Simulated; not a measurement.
Runs of the program on WAu. It takes space group F-43m (No. 216, cubic). Conventional cell: a = 5.496 Å, b = 5.496 Å, c = 5.496 Å, α = 90.00°, β = 90.00°, γ = 90.00°. W (site symmetry -43m) has 4 Au at 2.38 Å as nearest neighbours. Au (site symmetry -43m) is surrounded by 4 W at 2.38 Å. The cell was built by a generator and needn't be a form met in nature.

| task | level | cell | cutoff (eV) | gap on the mesh (eV) | pressure (GPa) |
| --- | --- | --- | --- | --- | --- |
| single point | r2SCAN50 | as given | 500 | none | 22.9 |
| single point | HF | as given | 420 | none | (a) |
| relaxation of cell and atoms | HF | relaxed | 420 | none | 0.0 |
| single point | r2SCAN0 | as given | 500 | none | 26.1 |
| single point | r2SCANh | as given | 500 | none | 28.2 |

Alike in all rows: potentials or basis built-in PAW; no spin polarisation; k mesh 4 × 4 × 4; smearing fermi-dirac 0.05 eV; the mesh is coarse, so values aren't converged.

Problem. Fill in the values left out.

Solution. (a) 36.3.

Caveats: all runs use coarse meshes; the PAW data sets come from PBE, with cores solved anew for the run's functional, which leaves a small shift of forces and pressure; the thresholds are loose for stress (some runs); so large a pressure means that the cell lies far from this level's equilibrium, or that cutoff or potentials fall short (some runs); the plane-wave basis is chosen anew once the cell has moved, so the energies of steps on either side of that aren't comparable (some runs); the pressure on the cell as given is tens of GPa (some runs).

A k mesh can miss the band edges, and the runs leave out spin-orbit coupling on Au, W.

A gap of «none» marks a metal or a gap under the smearing width.

Wall-clock times with 2 atoms in the input: r2SCAN50 single point, 18 s; r2SCAN0 single point, 18 s; HF single point, 20 s; r2SCANh single point, 37 s; HF cell relaxation, 80 s. They ran on 2 threads of Arm Neoverse V1. Launch command: `dft run input.yaml --threads 2 --pin off --max-ram 5632MiB --backend cpu --events-out ev --progress --plain --runs-dir out`. This isn't a like-for-like benchmark. The hosts were shared with other jobs. The program was a development build.
